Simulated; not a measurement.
# LaBi (rocksalt type): Wannier functions and tight-binding models

Where do the localised orbitals of LaBi (rocksalt type) sit, how far are they spread, and how do the settings change that? The runs, in order: PBE, anion s p, 4×4×4; PBE, anion s p, 6×6×6; PBE, anion p, 4×4×4; PBE, metal d and anion p, 4×4×4; PBE, metal d and anion p, disentangled, 4×4×4; PBE, metal d, 4×4×4; r2SCAN, anion s p, 4×4×4; r2SCAN, metal d and anion p, disentangled, 4×4×4; r2SCAN, anion p, 4×4×4 (level, trial orbitals, Wannier mesh).

Program: an electronic-structure code. Level of theory: plane waves, PAW. These are calculated values, not measurements.

1 further run of the same task is left out (it didn't finish). Runs told in other sessions of the task aren't counted.

## Step 1: The structure to begin with

Symmetry: Fm-3m, No. 225, cubic system. Conventional cell: a = 6.660 Å, b = 6.660 Å, c = 6.660 Å, α = 90.00°, β = 90.00°, γ = 90.00°. La (site symmetry m-3m) has 6 Bi at 3.33 Å in its first shell of neighbours. Bi (site symmetry m-3m) has 6 La at 3.33 Å in its first shell of neighbours.

Coordinates:

```cif
data_structure
_symmetry_space_group_name_H-M 'Fm-3m'
_symmetry_Int_Tables_number 225
_cell_length_a 6.6600
_cell_length_b 6.6600
_cell_length_c 6.6600
_cell_angle_alpha 90.000
_cell_angle_beta 90.000
_cell_angle_gamma 90.000
_cell_volume 295.40
loop_
_atom_site_label
_atom_site_type_symbol
_atom_site_symmetry_multiplicity
_atom_site_Wyckoff_symbol
_atom_site_fract_x
_atom_site_fract_y
_atom_site_fract_z
_atom_site_occupancy
La1 La 4 a 0.00000 0.00000 0.00000 1
Bi1 Bi 4 b 0.50000 0.00000 0.00000 1
```

The cell was relaxed beforehand with r2SCAN; those runs aren't shown. No run includes spin-orbit coupling, which matters for Bi, La.

## Step 2: PBE, anion s p, 4×4×4

File input.yaml:

```yaml
crystal:
  lattice:
    - [0.0, 3.3299842828, 3.3299842828]
    - [3.3299842828, 0.0, 3.3299842828]
    - [3.3299842828, 3.3299842828, 0.0]
  atoms:
    - { symbol: La, position: [0.0, 0.0, 0.0] }
    - { symbol: Bi, position: [0.5, 0.5, 0.5] }
kpoints:
  mp_grid: { grid: [6, 6, 6] }
  band_path:
    path:
      - [[0.0, 0.0, 0.0], [0.5, -7.65074486871e-36, 0.5], [0.625, 0.25, 0.625]]
      - [[0.375, 0.375, 0.75], [0.0, 0.0, 0.0], [0.5, 0.5, 0.5], [0.5, 0.25, 0.75], [0.5, -7.65074486871e-36, 0.5]]
    npoints: 10
hamiltonian:
  xc: pbe
scf:
  occupations: { method: fermi_dirac, width: 0.02 }
  n_extra_bands: 6
output:
  forces: false
  stress: false
  eigenvalues: true
  wannier:
    kmesh: [4, 4, 4]
    projections: [{ species: Bi, l: s, shell: 6 }, { species: Bi, l: p, shell: 6 }]
    minimise: true
    write_hr: true
    conv_tol: 1.0e-08
    max_iter: 3000
```

Command:

```bash
dft run input.yaml --threads 4 --pin off --max-ram 3686MiB --backend cpu --events-out ev --progress --plain --runs-dir out
```

Output:

```text
Warning: RAYON_NUM_THREADS=4 ignored (pool sized by the plan → 4); use --threads N
La: projections on atomic orbitals take those of the free atom [Kr 4d10] 4f0 5s2 5p6 5d1 6s2, of charge +0.00 (hamiltonian.pseudopotentials.projection_atoms); the dataset's partial waves leave at most 1.9e-5 of an orbital's norm unspanned inside its sphere
scf.n_extra_bands = 6 over 13 filled bands (N_el = 26.0): the run solves 19 bands
Engine: dft, aarch64-unknown-linux-gnu
Pseudopotentials: kind: paw
Pseudopotential: La, paw, valence charge 11, recommended cutoff 420 eV (normal), La.paw
Pseudopotential: Bi, paw, valence charge 15, recommended cutoff 420 eV (normal), Bi.paw
Functional definition: PBE
  parameter kappa = 0.804
  parameter beta = 0.06672455060314922
  exchange = pbe_x(kappa = kappa, mu = beta*pi^2/3)
  correlation = pbe_c(beta = beta)
Crystal: 2 atoms, lattice volume = 73.851 Å³
Basis set: ecut = 420 eV, 1459 PW (Γ)
Bands: 19, of which v1, the nominal top of the filled ones, is band 13 counted from 1 (12 counted from 0)
Symmetry: 48 space group operations
Space group: Fm-3m (ITA 225), of the structure as read, at distance tolerance 4.2e-5 Å
k-points: 16 of 216
Non-local potential: La, projectors of the file, l = 0: 3, l = 1: 2, l = 2: 2, l = 3: 3
Non-local potential: Bi, projectors of the file, l = 0: 2, l = 1: 2, l = 2: 2, l = 3: 2
PAW form: soft (Blöchl's): semilocal exchange-correlation on the pseudo side does not see the compensation charge
PAW one-centre angular grid: La, 590 points (default); XC on 64 Gauss nodes
PAW one-centre angular grid: Bi, 590 points (default); XC on 64 Gauss nodes
Initial density: superposition of atomic densities (neutral atoms: chi_scale 0, normalization atom), corrected by the library's trained network
Initial wavefunctions: pseudopotential atomic-orbital guess
Functional: x = pbe(κ = 0.804, μ = 0.2195149727645171), c = pbe(β = 0.06672455060314922)
SCF iter   1: F=—  HF=-18648.770781 eV  |F-HF|=—  |Δ(HF+E_count)|=         —  Δρ=1.10e-3  dr2=1.69e-3  ethr=1.77e-3  ⟨swp⟩=5.1  Hψ=1293  notcnv=0
preconditioner: auto → none  [insulator: Δε(μ)=0.242 eV  Ē_g=5.296 eV  σ=0.020 eV  W_gap=1.00  n_scr=14 (ndim 8)  ℏωp=12.2 eV  f_vac=0.000  D(μ)=0.02/eV (n_scr^D=0)  ε∞_Penn≈6.3]
SCF iter   2: F=—  HF=-18648.771030 eV  |F-HF|=—  |Δ(HF+E_count)|=   2.48e-4  Δρ=6.76e-4  dr2=6.81e-4  ethr=6.49e-6  ⟨swp⟩=2.8  Hψ=757  notcnv=0  defer=20
SCF iter   3: F=—  HF=-18648.770884 eV  |F-HF|=—  |Δ(HF+E_count)|=   1.45e-4  Δρ=3.03e-4  dr2=4.17e-5  ethr=2.62e-6  ⟨swp⟩=2.9  Hψ=558  notcnv=0  defer=20
SCF iter   4: F=—  HF=-18648.770966 eV  |F-HF|=—  |Δ(HF+E_count)|=   8.11e-5  Δρ=6.15e-5  dr2=4.91e-6  ethr=1.60e-7  ⟨swp⟩=2.0  Hψ=400  notcnv=0  defer=20
iter 5 did not close the SCF: its close was put off for the readings that it lacked (scf_convergence_deferred on its scf_iter line)
SCF iter   5: F=-18648.770964 eV  HF=-18648.770964 eV  |F-HF|=1.80e-7  |Δ(HF+E_count)|=   1.78e-6  Δρ=1.49e-5  dr2=8.50e-8  ethr=1.89e-8  ⟨swp⟩=2.0  Hψ=460  notcnv=0  defer=20
SCF iter   6: F=-18648.770964 eV  HF=-18648.770964 eV  |F-HF|=9.98e-9  |Δ(HF+E_count)|=   2.19e-7  Δρ=5.09e-6  dr2=2.23e-8  ethr=3.27e-10  ⟨swp⟩=4.4  Hψ=1073  notcnv=0
SCF 1 converged in 6 iterations: F = -18648.770964 eV  dr2 = 2.23e-8
NSCF: frozen V_eff on 62 k-points
NSCF: frozen V_eff on 11 k-points
the Wannier pass solved 11 of the 64 points of its mesh, and has the states at the others by symmetry: states obtained by the crystal's operations at points that were solved too leave a residual of 5.32e-13 eV (read by the count's bands and the next), within 6.67e-6 eV
SCF converged after 6 iterations
Free energy (F): -18648.770964 eV
Harris-Foulkes:  -18648.770964 eV  (|F-HF|=9.98e-9)
Internal energy: -18648.770910 eV  (E = F + TS)
E sigma→0 (E₀):  -18648.770937 eV
Entropy (-TS):   -0.000054 eV (-0.027 meV/atom)
Fermi energy:    9.692827 eV
--- Per-component energies (eV) ---
  E_band       = -156.310292
  E_kinetic    = 494.623654
  E_local      = -1982.658099  (includes V_loc(G=0)·N_el)
  E_nonlocal   = 653.355367
  E_hartree    = 659.865613
  E_xc         = -289.465686
  E_vxc        = -290.581961  (∫ρ·V_xc dr)
  E_paw        = -16080.777372  (= ΣΔE_a)
  E_vpaw       = -350.775443  (= ΣTr[D̂ρ^β])
  E_aug_tail   = -0.000435  (compensation charges beyond the density's cutoff)
  E_ewald      = -2103.713952
  E_smearing   = -0.000054  (= −TS)
  E_closure    = 0.000000  (closes the sum)
  Σ components = -18648.770964   (vs F -18648.770964, Δ=0.00e0)
--- Band table (eV; the first three rows and the last of 16) ---
  k-point 0: bands = ["-23.1044", "-11.9064", "-11.9064", "-11.8606", "-11.8606", "-11.8606", "-6.7283", "-6.7283", "-6.7283", "-0.6058", "9.9578", "9.9578", "9.9578", "10.9642", "10.9642", "10.9642", "11.3749", "11.6752", "11.6752"]
  k-point 1: bands = ["-23.1012", "-11.9102", "-11.9102", "-11.8605", "-11.8594", "-11.8594", "-6.8027", "-6.7211", "-6.7211", "-0.3886", "8.6446", "9.2649", "9.2649", "10.9438", "11.1847", "11.1847", "11.5560", "11.6261", "11.6261"]
  k-point 2: bands = ["-23.0947", "-11.9180", "-11.9180", "-11.8603", "-11.8567", "-11.8567", "-6.9426", "-6.7067", "-6.7067", "0.0740", "7.1482", "8.4607", "8.4607", "11.1156", "11.4315", "11.4315", "11.6300", "11.6300", "11.6494"]
  k-point 15: bands = ["-23.0891", "-11.9111", "-11.8979", "-11.8609", "-11.8545", "-11.8509", "-6.8826", "-6.8280", "-6.8009", "-0.0468", "8.1832", "8.3038", "8.5529", "10.8025", "11.4354", "11.5398", "11.5647", "11.6016", "11.6555"]
Wannier search: line search 1 of at most 3000: gauge-dependent spread (as the search counts it) 3.1962456 Å², largest recent change 6.8e-2 Å² and fall left 2.3e-4 Å² against conv_tol 1.0e-8 Å², 0 stops escaped
```

Wall time 1.5 s (4 threads of Arm Neoverse V2, shared host); peak memory 0.34 GiB.

wannier.win, as written (k points left out):

```
! dft wannier90 interface
! projections by site (counted from 0) and shell: 1 6S, 1 6P
! states of the run's bands (counted from 1): 10-13
! their least projectability: 0.7163
num_bands = 4
num_wann  = 4
num_iter  = 2000
conv_tol = 1e-8
conv_window = 5
guiding_centres = true
write_hr = true

begin unit_cell_cart
Ang
  0.0  3.3299842828  3.3299842828
  3.3299842828  0.0  3.3299842828
  3.3299842828  3.3299842828  0.0
end unit_cell_cart

begin atoms_frac
La  0.0  0.0  0.0
Bi  0.5  0.5  0.5
end atoms_frac

mp_grid = 4 4 4
```

wannier.win names the bands that the functions span: 10-13 (counted from 1; 13 are filled by count, though the bands overlap).

The head of wannier.spreads.toml:

```toml
omega_i_ang2 = 12.185827028269188
omega_d_ang2 = 0.007086531666289174
omega_od_ang2 = 1.9165584365805022
omega_total_ang2 = 14.109471996515978
least_projectability = 0.7162931643275703
b_vectors_match_mmn = true
n_iter = 38
converged = true
rejected_fitted_steps = 1
```

The functions (centres in Å, on-site energies from the highest level of the last filled band):

| n | x | y | z | spread (Å²) | on-site (eV) | nearest atoms | distance (Å) |
| --- | --- | --- | --- | --- | --- | --- | --- |
| 1 | 2.936 | 3.723 | 3.723 | 3.527 | -3.761 | Bi2 | 0.68 |
| 2 | 3.723 | 3.723 | 2.937 | 3.527 | -3.761 | Bi2 | 0.68 |
| 3 | 2.937 | 2.936 | 2.936 | 3.527 | -3.761 | Bi2 | 0.68 |
| 4 | 3.723 | 2.937 | 3.724 | 3.527 | -3.761 | Bi2 | 0.68 |

The largest hoppings ⟨m, 0|H|n, R⟩, one of each Hermitian pair (signs follow the phases of the functions):

| m | n | R | distance (Å) | t (eV) |
| --- | --- | --- | --- | --- |
| 1 | 2 | 0 0 0 | 1.11 | 2.059 |
| 1 | 3 | 0 0 0 | 1.11 | 2.059 |
| 1 | 4 | 0 0 0 | 1.11 | 2.059 |
| 2 | 3 | 0 0 0 | 1.11 | -2.059 |
| 2 | 4 | 0 0 0 | 1.11 | -2.059 |
| 3 | 4 | 0 0 0 | 1.11 | -2.059 |
| 4 | 2 | 0 1 -1 | 3.60 | -0.182 |
| 2 | 3 | 0 0 1 | 3.60 | -0.182 |

Interpolated bands at the corners of the path, eV from the highest level of the last filled band:

| point | e1 | e2 | e3 | e4 |
| --- | --- | --- | --- | --- |
| Γ | -10.56 | 0.00 | 0.00 | 0.00 |
| X | -10.16 | -1.83 | -0.53 | -0.53 |
| U | -9.96 | -2.05 | -1.80 | -1.21 |
| K | -9.96 | -2.05 | -1.80 | -1.21 |
| Γ | -10.56 | 0.00 | 0.00 | 0.00 |
| L | -9.63 | -3.40 | -1.79 | -1.79 |
| W | -9.95 | -1.94 | -1.65 | -1.65 |
| X | -10.16 | -1.83 | -0.53 | -0.53 |

Along the path each interpolated band stays within 0.01, 0.19, 0.21, 0.22 eV of the nearest computed level, from the lowest band up.

## Step 3: PBE, anion s p, 6×6×6

Edit input.yaml of step 2 so:

```diff
@@ -25,3 +25,3 @@
   wannier:
-    kmesh: [4, 4, 4]
+    kmesh: [6, 6, 6]
     projections: [{ species: Bi, l: s, shell: 6 }, { species: Bi, l: p, shell: 6 }]
```

Command:

```bash
dft run input.yaml --threads 4 --pin off --max-ram 3686MiB --backend cpu --events-out ev --progress --plain --runs-dir out
```

Output, shortened:

```text
Warning: RAYON_NUM_THREADS=4 ignored (pool sized by the plan → 4); use --threads N
La: projections on atomic orbitals take those of the free atom [Kr 4d10] 4f0 5s2 5p6 5d1 6s2, of charge +0.00 (hamiltonian.pseudopotentials.projection_atoms); the dataset's partial waves leave at most 1.9e-5 of an orbital's norm unspanned inside its sphere
scf.n_extra_bands = 6 over 13 filled bands (N_el = 26.0): the run solves 19 bands
[...]
[... 1 set-up line as earlier in the session ...]
[...]
Fermi energy:    9.692827 eV
[...]
--- Band table (eV; the first three rows and the last of 16) ---
  k-point 0: bands = ["-23.1044", "-11.9064", "-11.9064", "-11.8606", "-11.8606", "-11.8606", "-6.7283", "-6.7283", "-6.7283", "-0.6058", "9.9578", "9.9578", "9.9578", "10.9642", "10.9642", "10.9642", "11.3749", "11.6752", "11.6752"]
[...]
Wannier search: line search 1 of at most 3000: gauge-dependent spread (as the search counts it) 3.4763796 Å², largest recent change 1.1e-1 Å² and fall left 2.0e-4 Å² against conv_tol 1.0e-8 Å², 0 stops escaped
```

Run time: 2 s. Hardware: 4 threads of Arm Neoverse V2, shared host; peak memory 0.37 GiB.

wannier.win names the bands that the functions span: 10-13 (counted from 1; 13 are filled by count, though the bands overlap).

The head of wannier.spreads.toml:

```toml
omega_i_ang2 = 14.149590379816004
omega_d_ang2 = 0.004367821274475675
omega_od_ang2 = 2.0891339606826596
omega_total_ang2 = 16.24309216177314
least_projectability = 0.7162931643275703
b_vectors_match_mmn = true
n_iter = 86
converged = true
rejected_fitted_steps = 1
```

The functions (centres in Å, on-site energies from the highest level of the last filled band):

| n | x | y | z | spread (Å²) | on-site (eV) | nearest atoms | distance (Å) |
| --- | --- | --- | --- | --- | --- | --- | --- |
| 1 | 2.952 | 2.798 | 3.330 | 4.061 | -3.768 | Bi2 | 0.65 |
| 2 | 3.708 | 3.330 | 3.862 | 4.061 | -3.768 | Bi2 | 0.65 |
| 3 | 3.708 | 3.330 | 2.798 | 4.061 | -3.768 | Bi2 | 0.65 |
| 4 | 2.952 | 3.862 | 3.330 | 4.061 | -3.768 | Bi2 | 0.65 |

Along the path each interpolated band stays within 0.01, 0.06, 0.12, 0.10 eV of the nearest computed level, from the lowest band up.

## Step 4: PBE, anion p, 4×4×4

Edit input.yaml of step 3 so:

```diff
@@ -25,4 +25,4 @@
   wannier:
-    kmesh: [6, 6, 6]
-    projections: [{ species: Bi, l: s, shell: 6 }, { species: Bi, l: p, shell: 6 }]
+    kmesh: [4, 4, 4]
+    projections: [{ species: Bi, l: p, shell: 6 }]
     minimise: true
```

Command:

```bash
dft run input.yaml --threads 4 --pin off --max-ram 3686MiB --backend cpu --events-out ev --progress --plain --runs-dir out
```

Output, shortened:

```text
Warning: RAYON_NUM_THREADS=4 ignored (pool sized by the plan → 4); use --threads N
La: projections on atomic orbitals take those of the free atom [Kr 4d10] 4f0 5s2 5p6 5d1 6s2, of charge +0.00 (hamiltonian.pseudopotentials.projection_atoms); the dataset's partial waves leave at most 1.9e-5 of an orbital's norm unspanned inside its sphere
scf.n_extra_bands = 6 over 13 filled bands (N_el = 26.0): the run solves 19 bands
[...]
[... 1 set-up line as earlier in the session ...]
[...]
Fermi energy:    9.692827 eV
[...]
--- Band table (eV; the first three rows and the last of 16) ---
  k-point 0: bands = ["-23.1044", "-11.9064", "-11.9064", "-11.8606", "-11.8606", "-11.8606", "-6.7283", "-6.7283", "-6.7283", "-0.6058", "9.9578", "9.9578", "9.9578", "10.9642", "10.9642", "10.9642", "11.3749", "11.6752", "11.6752"]
[...]
Wannier search: line search 1 of at most 3000: gauge-dependent spread (as the search counts it) 0.4260221 Å², largest recent change 4.1e-4 Å² and fall left 1.2e-13 Å² against conv_tol 1.0e-8 Å², 0 stops escaped
```

Wall time 1.4 s (4 threads of Arm Neoverse V2, shared host); peak memory 0.34 GiB.

wannier.win names the bands that the functions span: 11-13 (counted from 1; 13 are filled by count, though the bands overlap).

The head of wannier.spreads.toml:

```toml
omega_i_ang2 = 13.084545543907215
omega_d_ang2 = 0.000000000000000000002641613632363582
omega_od_ang2 = 0.3825609747100598
omega_total_ang2 = 13.467106518617275
least_projectability = 0.7162931643275705
b_vectors_match_mmn = true
n_iter = 29
converged = true
rejected_fitted_steps = 0
```

The functions (centres in Å, on-site energies from the highest level of the last filled band):

| n | x | y | z | spread (Å²) | on-site (eV) | nearest atoms | distance (Å) |
| --- | --- | --- | --- | --- | --- | --- | --- |
| 1 | 3.330 | 3.330 | 3.330 | 4.489 | -1.697 | Bi2 | 0.00 |
| 2 | 3.330 | 3.330 | 3.330 | 4.489 | -1.697 | Bi2 | 0.00 |
| 3 | 3.330 | 3.330 | 3.330 | 4.489 | -1.697 | Bi2 | 0.00 |

Interpolated bands at the corners of the path, eV from the highest level of the last filled band:

| point | e1 | e2 | e3 |
| --- | --- | --- | --- |
| Γ | 0.00 | 0.00 | 0.00 |
| X | -1.83 | -0.53 | -0.53 |
| U | -2.04 | -1.81 | -1.20 |
| K | -2.04 | -1.81 | -1.20 |
| Γ | 0.00 | 0.00 | 0.00 |
| L | -3.40 | -1.79 | -1.79 |
| W | -1.94 | -1.65 | -1.65 |
| X | -1.83 | -0.53 | -0.53 |

Along the path each interpolated band stays within 0.19, 0.20, 0.21 eV of the nearest computed level, from the lowest band up.

(Part 1 of 4 ends here.)
